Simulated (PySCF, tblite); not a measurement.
# SiH3Cl: bond homolysis

Wanted: bond homolysis for SiH3Cl (`[SiH3]Cl`).

Programs: tblite 0.8.0 and PySCF 2.14.0, with routines of our own; each step states its level. All values are computed. Atoms count from 0.

## (1) The starting structure

5 atoms, charge 0, multiplicity 1; geometry from: start built from the parent or by distance geometry.

## (2) Geometry optimisation with GFN2-xTB

The job: settings as JSON, then the geometry in Å.

```
{"job": {"kind": "relax", "xc": "GFN2-xTB", "basis": "xTB"}, "charge": 0, "multiplicity": 1}
Si    -0.095800    -0.010700     0.000500
Cl     1.962100     0.078400     0.031800
H     -0.488600    -0.995000    -1.018900
H     -0.691600     1.307400    -0.384800
H     -0.668800    -0.374500     1.337000
```

On the command line:

```console
$ OMP_NUM_THREADS=1 python redox_run.py task.json out
```

One launch serves the whole session: the jobs run in the order shown.

What it wrote:

```text
step      E/eV     max force
  0    -213.71744    0.823
  1    -213.74024    0.697
  2    -213.77378    0.355
  3    -213.77666    0.184
  4    -213.77917    0.140
  5    -213.78128    0.220
  6    -213.78399    0.236
  7    -213.78549    0.124
  8    -213.78589    0.037
  9    -213.78597    0.037
 10    -213.78605    0.042
 11    -213.78620    0.062
 12    -213.78638    0.057
 13    -213.78649    0.028
 14    -213.78651    0.006
```

Step by step:

| step | energy from step 0 (eV) | largest force (eV/Å) |
| --- | --- | --- |
| 0 | 0.0000 | 0.8225 |
| 1 | -0.0228 | 0.6971 |
| 2 | -0.0563 | 0.3555 |
| 3 | -0.0592 | 0.1840 |
| 4 | -0.0617 | 0.1400 |
| 5 | -0.0638 | 0.2198 |
| 6 | -0.0665 | 0.2362 |
| 7 | -0.0680 | 0.1243 |
| 8 | -0.0684 | 0.0373 |
| 9 | -0.0685 | 0.0373 |
| 10 | -0.0686 | 0.0419 |
| 11 | -0.0688 | 0.0619 |
| 12 | -0.0689 | 0.0574 |
| 13 | -0.0690 | 0.0276 |
| 14 | -0.0691 | 0.0064 |

Distances of close pairs at the start and the end, largest changes first:

| bond | before (Å) | after (Å) | change (Å) |
| --- | --- | --- | --- |
| Si0–Cl1 | 2.060 | 2.010 | -0.050 |
| Si0–H4 | 1.499 | 1.458 | -0.041 |
| Si0–H3 | 1.497 | 1.458 | -0.039 |
| Si0–H2 | 1.470 | 1.458 | -0.012 |

The next job starts from the end point, and lists it.

## (3) Vibrational analysis with GFN2-xTB

The job: settings as JSON, then the geometry in Å.

```
{"job": {"kind": "ir", "xc": "GFN2-xTB", "basis": "xTB"}, "charge": 0, "multiplicity": 1}
Si    -0.125413    -0.005549    -0.011848
Cl     1.881133     0.097987     0.058796
H     -0.495441    -1.007251    -1.005109
H     -0.635920     1.307988    -0.386619
H     -0.607115    -0.387470     1.310410
```

What it wrote:

```text
mode    cm-1     km/mol
  1     513.0     41.73
  2     545.9     41.12
  3     546.2     41.33
  4     777.6    659.24
  5     784.6    145.20
  6     785.2    144.51
  7    2295.4    277.22
  8    2296.3    276.99
  9    2318.4     68.62
ZPE 64.973  H(298)-E 77.121  G(298)-E 1.539 kJ/mol  S 253.50 J/(mol K)
```

Which atoms move in the most intense modes:

| cm⁻¹ | km/mol | atoms |
| --- | --- | --- |
| 513 | 41.7 | Si0 51 %, Cl1 47 % |
| 546 | 41.3 | H2 57 %, H4 21 %, H3 12 % |
| 778 | 659.2 | H3 32 %, H2 32 %, H4 31 % |
| 785 | 145.2 | H2 54 %, H3 34 % |
| 785 | 144.5 | H4 57 %, H3 29 % |
| 2295 | 277.2 | H2 66 %, H3 23 % |
| 2296 | 277.0 | H4 53 %, H3 41 % |
| 2318 | 68.6 | H4 36 %, H3 34 %, H2 30 % |

## (4) Geometry optimisation at PBE0-D3(BJ)/def2-SVP

The job: settings as JSON, then the geometry in Å.

```
{"job": {"xc": "PBE0", "basis": "def2-SVP", "d3": "d3bj", "grid": 1, "kind": "geom"}, "charge": 0, "multiplicity": 1}
Si    -0.125413    -0.005549    -0.011848
Cl     1.881133     0.097987     0.058796
H     -0.495441    -1.007251    -1.005109
H     -0.635920     1.307988    -0.386619
H     -0.607115    -0.387470     1.310410
```

What it wrote:

```text
step   0  E = -751.01399612  max force = 0.025570
step   1  E = -751.01631260  max force = 0.007146
step   2  E = -751.01645240  max force = 0.000706
step   3  E = -751.01645410  max force = 0.000027
optimisation converged
```

Run time: 2.4 s. Hardware: 1 thread of Arm Neoverse V1, shared host.

Step by step:

| step | energy from step 0 (eV) | largest force component (eV/Å) |
| --- | --- | --- |
| 0 | 0.0000 | 1.3149 |
| 1 | -0.0630 | 0.3675 |
| 2 | -0.0668 | 0.0363 |
| 3 | -0.0669 | 0.0014 |

Distances of close pairs at the start and the end, largest changes first:

| bond | before (Å) | after (Å) | change (Å) |
| --- | --- | --- | --- |
| Si0–Cl1 | 2.010 | 2.068 | +0.057 |
| Si0–H4 | 1.458 | 1.489 | +0.031 |
| Si0–H3 | 1.458 | 1.489 | +0.031 |
| Si0–H2 | 1.458 | 1.489 | +0.031 |

The next job starts from the end point, and lists it.

| at the end point | value |
| --- | --- |
| point group (found at 0.08 Å tolerance) | C3v |
| rotational constants (GHz, main isotopes) | 84.212, 6.554, 6.553 |
| dipole moment (D) | 1.38 |

## (5) Harmonic vibrations (SiH3Cl): PBE0-D3(BJ)/def2-SVP

The job: settings as JSON, then the geometry in Å.

```
{"job": {"xc": "PBE0", "basis": "def2-SVP", "d3": "d3bj", "grid": 2, "kind": "hessian"}, "charge": 0, "multiplicity": 1}
Si    -0.114281    -0.003291    -0.013319
Cl     1.949142     0.105021     0.062185
H     -0.507629    -1.022164    -1.025343
H     -0.652540     1.330985    -0.396695
H     -0.625054    -0.394153     1.329544
```

What it wrote:

```text
coarse grid: 5112 points
cycle   1  E = -750.9215219542  dE = -1.045e-01  |g| = 2.172e-01  |ddm| = 1.904e+00
cycle   2  E = -750.9207631473  dE =  7.588e-04  |g| = 2.235e-01  |ddm| = 6.010e-01
cycle   3  E = -750.9357996243  dE = -1.504e-02  |g| = 1.041e-02  |ddm| = 3.180e-01
cycle   4  E = -750.9358350196  dE = -3.540e-05  |g| = 2.647e-03  |ddm| = 1.586e-02
cycle   5  E = -750.9358369020  dE = -1.882e-06  |g| = 4.280e-04  |ddm| = 3.080e-03
final grid: 39792 points
cycle   6  E = -751.0164368432  dE = -2.835e-06  |g| = 8.407e-04  |ddm| = 6.208e-03
cycle   7  E = -751.0164368723  dE = -2.908e-08  |g| = 7.899e-04  |ddm| = 2.281e-03
cycle   8  E = -751.0164370471  dE = -1.748e-07  |g| = 5.489e-05  |ddm| = 1.131e-03
cycle   9  E = -751.0164370481  dE = -1.028e-09  |g| = 1.606e-05  |ddm| = 9.510e-05
cycle  10  E = -751.0164370482  dE = -8.345e-11  |g| = 2.646e-06  |ddm| = 2.648e-05
converged SCF energy = -751.0164370482

mode    cm-1
  1     560.5
  2     660.3
  3     660.6
  4     940.7
  5     941.0
  6     960.0
  7    2254.5
  8    2265.3
  9    2265.4
ZPE 68.835  H(298)-E 80.269  G(298)-E 5.522 kJ/mol  S 250.70 J/(mol K)
```

Run time: 8.8 s. Hardware: 1 thread of Arm Neoverse V1, shared host; peak memory 0.64 GiB.

Zero-point energy 68.83 kJ/mol (xTB gave 64.97).

## (6) Single point (SiH₃Cl): B3LYP-D3(BJ)/def2-TZVP

Geometry: PBE0-D3(BJ)/def2-SVP.

The job: settings as JSON, then the geometry in Å.

```
{"job": {"kind": "sp", "xc": "B3LYP", "basis": "def2-TZVP", "d3": "d3bj", "grid": 2}, "charge": 0, "multiplicity": 1}
Si    -0.114281    -0.003291    -0.013319
Cl     1.949142     0.105021     0.062185
H     -0.507629    -1.022164    -1.025343
H     -0.652540     1.330985    -0.396695
H     -0.625054    -0.394153     1.329544
```

What it wrote:

```text
coarse grid: 5112 points
cycle   1  E = -751.5934263042  dE = -9.495e-02  |g| = 2.392e-01  |ddm| = 1.550e+00
cycle   2  E = -751.5889451305  dE =  4.481e-03  |g| = 2.761e-01  |ddm| = 4.310e-01
cycle   3  E = -751.6073942578  dE = -1.845e-02  |g| = 2.641e-02  |ddm| = 2.415e-01
cycle   4  E = -751.6075130359  dE = -1.188e-04  |g| = 6.848e-03  |ddm| = 1.771e-02
cycle   5  E = -751.6075234517  dE = -1.042e-05  |g| = 1.913e-03  |ddm| = 5.391e-03
cycle   6  E = -751.6075242925  dE = -8.408e-07  |g| = 4.422e-04  |ddm| = 1.478e-03
final grid: 39792 points
cycle   7  E = -751.6029991390  dE = -2.576e-06  |g| = 2.163e-03  |ddm| = 6.265e-03
cycle   8  E = -751.6029988790  dE =  2.600e-07  |g| = 2.155e-03  |ddm| = 3.081e-03
cycle   9  E = -751.6029998310  dE = -9.521e-07  |g| = 2.472e-04  |ddm| = 1.858e-03
cycle  10  E = -751.6029998470  dE = -1.600e-08  |g| = 3.651e-05  |ddm| = 1.907e-04
cycle  11  E = -751.6029998474  dE = -3.354e-10  |g| = 4.405e-06  |ddm| = 3.268e-05
converged SCF energy = -751.6029998474
```

Wall time 0.96 s (1 thread of Arm Neoverse V1, shared host).

## (7) Relaxing the molecule with GFN2-xTB

This step treats SiH₂Cl radical, labelled `[SiH2]Cl` (the label fixes atoms and charge, not where charge and spin sit).

The job: settings as JSON, then the geometry in Å.

```
{"job": {"kind": "relax", "xc": "GFN2-xTB", "basis": "xTB"}, "charge": 0, "multiplicity": 2}
Si    -0.098000    -0.009400    -0.018600
Cl     1.938400     0.113700     0.039200
H     -0.635100     1.323400    -0.393500
H     -0.627500    -0.379500     1.308900
```

What it wrote:

```text
step      E/eV     max force
  0    -198.14035    0.716
  1    -198.15246    0.515
  2    -198.16398    0.246
  3    -198.16530    0.189
  4    -198.16840    0.177
  5    -198.16948    0.189
  6    -198.17120    0.101
  7    -198.17140    0.036
  8    -198.17143    0.020
  9    -198.17145    0.023
 10    -198.17151    0.028
 11    -198.17155    0.025
 12    -198.17158    0.014
 13    -198.17158    0.003
```

Relaxation path:

| step | energy from step 0 (eV) | largest force (eV/Å) |
| --- | --- | --- |
| 0 | 0.0000 | 0.7159 |
| 1 | -0.0121 | 0.5146 |
| 2 | -0.0236 | 0.2458 |
| 3 | -0.0249 | 0.1890 |
| 4 | -0.0280 | 0.1771 |
| 5 | -0.0291 | 0.1886 |
| 6 | -0.0308 | 0.1009 |
| 7 | -0.0310 | 0.0359 |
| 8 | -0.0311 | 0.0200 |
| 9 | -0.0311 | 0.0233 |
| 10 | -0.0312 | 0.0278 |
| 11 | -0.0312 | 0.0253 |
| 12 | -0.0312 | 0.0137 |
| 13 | -0.0312 | 0.0033 |

Close pairs (by a distance rule), those that changed most:

| bond | before (Å) | after (Å) | change (Å) |
| --- | --- | --- | --- |
| Si0–H2 | 1.485 | 1.452 | -0.033 |
| Si0–H3 | 1.476 | 1.452 | -0.025 |
| Si0–Cl1 | 2.041 | 2.022 | -0.019 |

The final coordinates are the input of the step that follows.

## (8) Infrared spectrum with GFN2-xTB

The job: settings as JSON, then the geometry in Å.

```
{"job": {"kind": "ir", "xc": "GFN2-xTB", "basis": "xTB"}, "charge": 0, "multiplicity": 2}
Si    -0.102029     0.044384     0.020845
Cl     1.919308     0.099262     0.041202
H     -0.633379     1.318270    -0.428715
H     -0.606164    -0.413808     1.302674
```

What it wrote:

```text
mode    cm-1     km/mol
  1     504.4     60.75
  2     509.9     35.18
  3     566.2     84.08
  4     723.0    247.36
  5    2337.0    415.13
  6    2339.9     86.16
ZPE 41.751  H(298)-E 53.561  G(298)-E -25.351 kJ/mol  S 264.67 J/(mol K)
```

The strongest bands and the atoms that carry them (share of the mass-weighted mode):

| cm⁻¹ | km/mol | atoms |
| --- | --- | --- |
| 504 | 60.8 | Si0 53 %, Cl1 46 % |
| 510 | 35.2 | H3 46 %, H2 46 % |
| 566 | 84.1 | H2 45 %, H3 45 % |
| 723 | 247.4 | H2 48 %, H3 48 % |
| 2337 | 415.1 | H2 49 %, H3 46 % |
| 2340 | 86.2 | H3 50 %, H2 48 % |

## (9) Geometry optimisation at PBE0-D3(BJ)/def2-SVP

This step treats SiH₂Cl radical, labelled `[SiH2]Cl` (the label fixes atoms and charge, not where charge and spin sit).

The job: settings as JSON, then the geometry in Å.

```
{"job": {"xc": "PBE0", "basis": "def2-SVP", "d3": "d3bj", "grid": 1, "kind": "geom"}, "charge": 0, "multiplicity": 2}
Si    -0.102029     0.044384     0.020845
Cl     1.919308     0.099262     0.041202
H     -0.633379     1.318270    -0.428715
H     -0.606164    -0.413808     1.302674
```

What it wrote:

```text
step   0  E = -750.36832581  max force = 0.018360
step   1  E = -750.37074804  max force = 0.005443
step   2  E = -750.37084547  max force = 0.000250
step   3  E = -750.37084644  max force = 0.000027
optimisation converged
```

It took 2.7 s on 1 thread of Arm Neoverse V1, shared host.

Along the way:

| step | energy from step 0 (eV) | largest force component (eV/Å) |
| --- | --- | --- |
| 0 | 0.0000 | 0.9441 |
| 1 | -0.0659 | 0.2799 |
| 2 | -0.0686 | 0.0129 |
| 3 | -0.0686 | 0.0014 |

Distances of close pairs at the start and the end, largest changes first:

| bond | before (Å) | after (Å) | change (Å) |
| --- | --- | --- | --- |
| Si0–Cl1 | 2.022 | 2.069 | +0.047 |
| Si0–H2 | 1.452 | 1.495 | +0.044 |
| Si0–H3 | 1.452 | 1.495 | +0.044 |

The final coordinates are the input of the step that follows.

| at the end point | value |
| --- | --- |
| point group (found at 0.08 Å tolerance) | Cs |
| rotational constants (GHz, main isotopes) | 128.5, 6.950, 6.747 |
| dipole moment (D) | 1.28 |
| ⟨S²⟩ | 0.752 |

## (10) Harmonic vibrations (SiH2Cl radical): PBE0-D3(BJ)/def2-SVP

The job: settings as JSON, then the geometry in Å.

```
{"job": {"xc": "PBE0", "basis": "def2-SVP", "d3": "d3bj", "grid": 2, "kind": "hessian"}, "charge": 0, "multiplicity": 2}
Si    -0.106882     0.004537    -0.021257
Cl     1.958871     0.104064     0.045052
H     -0.645438     1.342268    -0.417080
H     -0.617364    -0.399688     1.324925
```

What it wrote:

```text
coarse grid: 4488 points
cycle   1  E = -750.2722741092  dE = -4.250e-02  |g| = 1.609e-01  |ddm| = 1.339e+00
cycle   2  E = -750.2692039901  dE =  3.070e-03  |g| = 1.806e-01  |ddm| = 4.615e-01
cycle   3  E = -750.2901466818  dE = -2.094e-02  |g| = 1.172e-02  |ddm| = 2.578e-01
cycle   4  E = -750.2902793596  dE = -1.327e-04  |g| = 3.030e-03  |ddm| = 2.341e-02
cycle   5  E = -750.2902893121  dE = -9.953e-06  |g| = 6.222e-04  |ddm| = 6.455e-03
final grid: 34416 points
cycle   6  E = -750.3708310156  dE = -3.379e-06  |g| = 9.362e-04  |ddm| = 5.280e-03
cycle   7  E = -750.3708310499  dE = -3.424e-08  |g| = 9.654e-04  |ddm| = 2.609e-03
cycle   8  E = -750.3708315946  dE = -5.448e-07  |g| = 6.746e-05  |ddm| = 1.357e-03
cycle   9  E = -750.3708316000  dE = -5.372e-09  |g| = 3.277e-05  |ddm| = 1.732e-04
cycle  10  E = -750.3708316013  dE = -1.261e-09  |g| = 6.938e-06  |ddm| = 8.594e-05
cycle  11  E = -750.3708316013  dE = -4.707e-11  |g| = 1.568e-06  |ddm| = 1.386e-05
converged SCF energy = -750.3708316013

mode    cm-1
  1     557.0
  2     648.5
  3     725.9
  4     912.0
  5    2195.1
  6    2232.0
ZPE 43.487  H(298)-E 54.650  G(298)-E -23.511 kJ/mol  S 262.15 J/(mol K)
```

Wall time 11 s (1 thread of Arm Neoverse V1, shared host); peak memory 0.64 GiB.

Zero-point energy 43.49 kJ/mol (xTB gave 41.75).

## (11) Single point (SiH2Cl radical): B3LYP-D3(BJ)/def2-TZVP

Geometry: PBE0-D3(BJ)/def2-SVP.

The job: settings as JSON, then the geometry in Å.

```
{"job": {"kind": "sp", "xc": "B3LYP", "basis": "def2-TZVP", "d3": "d3bj", "grid": 2}, "charge": 0, "multiplicity": 2}
Si    -0.106882     0.004537    -0.021257
Cl     1.958871     0.104064     0.045052
H     -0.645438     1.342268    -0.417080
H     -0.617364    -0.399688     1.324925
```

What it wrote:

```text
coarse grid: 4488 points
cycle   1  E = -750.9357815004  dE = -2.522e-02  |g| = 1.774e-01  |ddm| = 1.115e+00
cycle   2  E = -750.9253950589  dE =  1.039e-02  |g| = 2.317e-01  |ddm| = 3.953e-01
cycle   3  E = -750.9542304658  dE = -2.884e-02  |g| = 2.222e-02  |ddm| = 2.108e-01
cycle   4  E = -750.9544551211  dE = -2.247e-04  |g| = 5.987e-03  |ddm| = 1.992e-02
cycle   5  E = -750.9544772223  dE = -2.210e-05  |g| = 2.306e-03  |ddm| = 8.703e-03
cycle   6  E = -750.9544806768  dE = -3.455e-06  |g| = 5.937e-04  |ddm| = 2.759e-03
final grid: 34416 points
cycle   7  E = -750.9500010921  dE = -2.565e-06  |g| = 1.398e-03  |ddm| = 4.208e-03
cycle   8  E = -750.9500007206  dE =  3.715e-07  |g| = 1.463e-03  |ddm| = 2.035e-03
cycle   9  E = -750.9500016707  dE = -9.501e-07  |g| = 1.960e-04  |ddm| = 1.311e-03
cycle  10  E = -750.9500016921  dE = -2.134e-08  |g| = 1.681e-05  |ddm| = 1.660e-04
cycle  11  E = -750.9500016922  dE = -1.568e-10  |g| = 7.255e-06  |ddm| = 2.222e-05
converged SCF energy = -750.9500016922
```

It took 1.4 s on 1 thread of Arm Neoverse V1, shared host.

## (12) Single point (SiH₃ radical): B3LYP-D3(BJ)/def2-TZVP

Geometry: PBE0-D3(BJ)/def2-SVP.

The job: settings as JSON, then the geometry in Å.

```
{"job": {"kind": "sp", "xc": "B3LYP", "basis": "def2-TZVP", "d3": "d3bj", "grid": 2}, "charge": 0, "multiplicity": 2}
Si    -0.132927    -0.007251    -0.026494
H     -0.513044    -1.026270    -1.050982
H     -0.620346     1.353009    -0.406581
H     -0.614810    -0.397910     1.332745
```

What it wrote:

```text
coarse grid: 3488 points
cycle   1  E = -291.2629454095  dE = -2.145e-01  |g| = 8.975e-02  |ddm| = 9.533e-01
cycle   2  E = -291.2668584588  dE = -3.913e-03  |g| = 4.733e-02  |ddm| = 1.320e-01
cycle   3  E = -291.2677842991  dE = -9.258e-04  |g| = 8.009e-03  |ddm| = 4.338e-02
cycle   4  E = -291.2678359082  dE = -5.161e-05  |g| = 1.392e-03  |ddm| = 1.391e-02
cycle   5  E = -291.2678380819  dE = -2.174e-06  |g| = 3.464e-04  |ddm| = 2.809e-03
final grid: 28048 points
cycle   6  E = -291.2649589475  dE = -8.282e-07  |g| = 4.787e-04  |ddm| = 1.982e-03
cycle   7  E = -291.2649589721  dE = -2.457e-08  |g| = 2.269e-04  |ddm| = 2.922e-04
cycle   8  E = -291.2649589783  dE = -6.243e-09  |g| = 1.428e-05  |ddm| = 9.363e-05
converged SCF energy = -291.2649589783
```

Wall time 0.48 s (1 thread of Arm Neoverse V1, shared host).

## (13) Bond homolysis: B3LYP-D3(BJ)/def2-TZVP

This step combines the energies above: geometries from PBE0-D3(BJ)/def2-SVP, zero-point and thermal terms from PBE0-D3(BJ)/def2-SVP.

The job: settings as JSON, then the geometry in Å.

```
{"job": {"kind": "bd", "cap": 8, "geom": {"xc": "PBE0", "basis": "def2-SVP", "d3": "d3bj", "grid": 1}, "hess": 1, "level": {"xc": "B3LYP", "basis": "def2-TZVP", "d3": "d3bj"}}, "charge": 0, "multiplicity": 1}
Si    -0.114281    -0.003291    -0.013319
Cl     1.949142     0.105021     0.062185
H     -0.507629    -1.022164    -1.025343
H     -0.652540     1.330985    -0.396695
H     -0.625054    -0.394153     1.329544
```

Output (the driver's rows laid out field by field):

```text
homolysis bond by bond, B3LYP-D3(BJ)/def2-TZVP // PBE0-D3(BJ)/def2-SVP

row 1
  atoms                   0 2
  elements                Si H
  length                  1.489
  fragments               formula ClH2Si, charge 0, multiplicity 2, smiles [SiH2]Cl, kept yes, pieces 1, point_group Cs, largest_spin Si 0.853; formula H, charge 0, multiplicity 2, smiles [H], kept yes, pieces 1
  electronic              395.98
  zero_kelvin             370.63
  enthalpy                376.56
  free_energy             338.94

row 2
  atoms                   0 1
  elements                Si Cl
  length                  2.0676
  fragments               formula H3Si, charge 0, multiplicity 2, smiles [SiH3], kept yes, pieces 1, point_group C3v, largest_spin Si 0.983; formula Cl, charge 0, multiplicity 2, smiles [Cl], kept yes, pieces 1
  electronic              449.09
  zero_kelvin             435.8
  enthalpy                440.99
  free_energy             400.86
```

It took 34 s on 1 thread of Arm Neoverse V1, shared host.

Some single points behind these values are not shown above.

Dissociation energies (kJ/mol, gas phase, 298 K for the thermal columns):

| bond | fragments | electronic | enthalpy | free energy |
| --- | --- | --- | --- | --- |
| Si0–H2 | [SiH2]Cl + [H] | 396.0 | 376.6 | 338.9 |
| Si0–Cl1 | [SiH3] + [Cl] | 449.1 | 441.0 | 400.9 |

## (14) Single point (SiH3Cl): wavefunction

Geometry: PBE0-D3(BJ)/def2-SVP.

The job: settings as JSON, then the geometry in Å.

```
{"job": {"kind": "sp", "xc": "CCSD(T)", "basis": "ma-def2-TZVP", "grid": 2}, "charge": 0, "multiplicity": 1}
Si    -0.114281    -0.003291    -0.013319
Cl     1.949142     0.105021     0.062185
H     -0.507629    -1.022164    -1.025343
H     -0.652540     1.330985    -0.396695
H     -0.625054    -0.394153     1.329544
```

Level: wavefunction single point, frozen core, gas phase.

What it wrote:

```text
final grid: 39792 points
cycle   1  E = -750.2136780162  dE = -1.662e-01  |g| = 2.903e-01  |ddm| = 1.460e+00
cycle   2  E = -750.2434146141  dE = -2.974e-02  |g| = 1.209e-01  |ddm| = 3.403e-01
cycle   3  E = -750.2473391304  dE = -3.925e-03  |g| = 2.763e-02  |ddm| = 1.118e-01
cycle   4  E = -750.2477120446  dE = -3.729e-04  |g| = 5.394e-03  |ddm| = 3.777e-02
cycle   5  E = -750.2477284266  dE = -1.638e-05  |g| = 1.148e-03  |ddm| = 7.931e-03
cycle   6  E = -750.2477294297  dE = -1.003e-06  |g| = 3.451e-04  |ddm| = 2.256e-03
cycle   7  E = -750.2477295232  dE = -9.348e-08  |g| = 8.420e-05  |ddm| = 8.030e-04
cycle   8  E = -750.2477295289  dE = -5.689e-09  |g| = 2.131e-05  |ddm| = 2.227e-04
converged SCF energy = -750.2477295289
E(HF, exact integrals) = -750.2477770485
E(MP2) = -750.5553687079
E(CCSD) = -750.5953805368
E(CCSD(T)) = -750.6077616902
T1 diagnostic = 0.0090
```

It took 16 s on 1 thread of Arm Neoverse V1, shared host; peak memory 0.65 GiB.

## (15) Single point (SiH2Cl radical): wavefunction

Geometry: PBE0-D3(BJ)/def2-SVP.

The job: settings as JSON, then the geometry in Å.

```
{"job": {"kind": "sp", "xc": "CCSD(T)", "basis": "ma-def2-TZVP", "grid": 2}, "charge": 0, "multiplicity": 2}
Si    -0.106882     0.004537    -0.021257
Cl     1.958871     0.104064     0.045052
H     -0.645438     1.342268    -0.417080
H     -0.617364    -0.399688     1.324925
```

Method: wavefunction single point, frozen core, gas phase.

What it wrote:

```text
final grid: 34416 points
cycle   1  E = -749.5813223078  dE = -1.069e-01  |g| = 2.098e-01  |ddm| = 1.077e+00
cycle   2  E = -749.6181769793  dE = -3.685e-02  |g| = 9.492e-02  |ddm| = 3.452e-01
cycle   3  E = -749.6242399567  dE = -6.063e-03  |g| = 2.970e-02  |ddm| = 1.010e-01
cycle   4  E = -749.6256958538  dE = -1.456e-03  |g| = 9.106e-03  |ddm| = 6.735e-02
cycle   5  E = -749.6258722256  dE = -1.764e-04  |g| = 3.209e-03  |ddm| = 2.336e-02
cycle   6  E = -749.6258964578  dE = -2.423e-05  |g| = 1.330e-03  |ddm| = 7.531e-03
cycle   7  E = -749.6259007916  dE = -4.334e-06  |g| = 5.371e-04  |ddm| = 3.237e-03
cycle   8  E = -749.6259015235  dE = -7.319e-07  |g| = 1.605e-04  |ddm| = 1.524e-03
cycle   9  E = -749.6259015844  dE = -6.084e-08  |g| = 6.320e-05  |ddm| = 4.582e-04
cycle  10  E = -749.6259015948  dE = -1.044e-08  |g| = 2.693e-05  |ddm| = 2.310e-04
cycle  11  E = -749.6259015968  dE = -1.952e-09  |g| = 9.421e-06  |ddm| = 1.160e-04
converged SCF energy = -749.6259015968
E(HF, exact integrals) = -749.6259473168
E(MP2) = -749.9101015526
E(CCSD) = -749.9461130799
E(CCSD(T)) = -749.9585341756
T1 diagnostic = 0.0188
```

Run time: 56 s. Hardware: 1 thread of Arm Neoverse V1, shared host; peak memory 2.4 GiB.

[end of part 1 of 2]
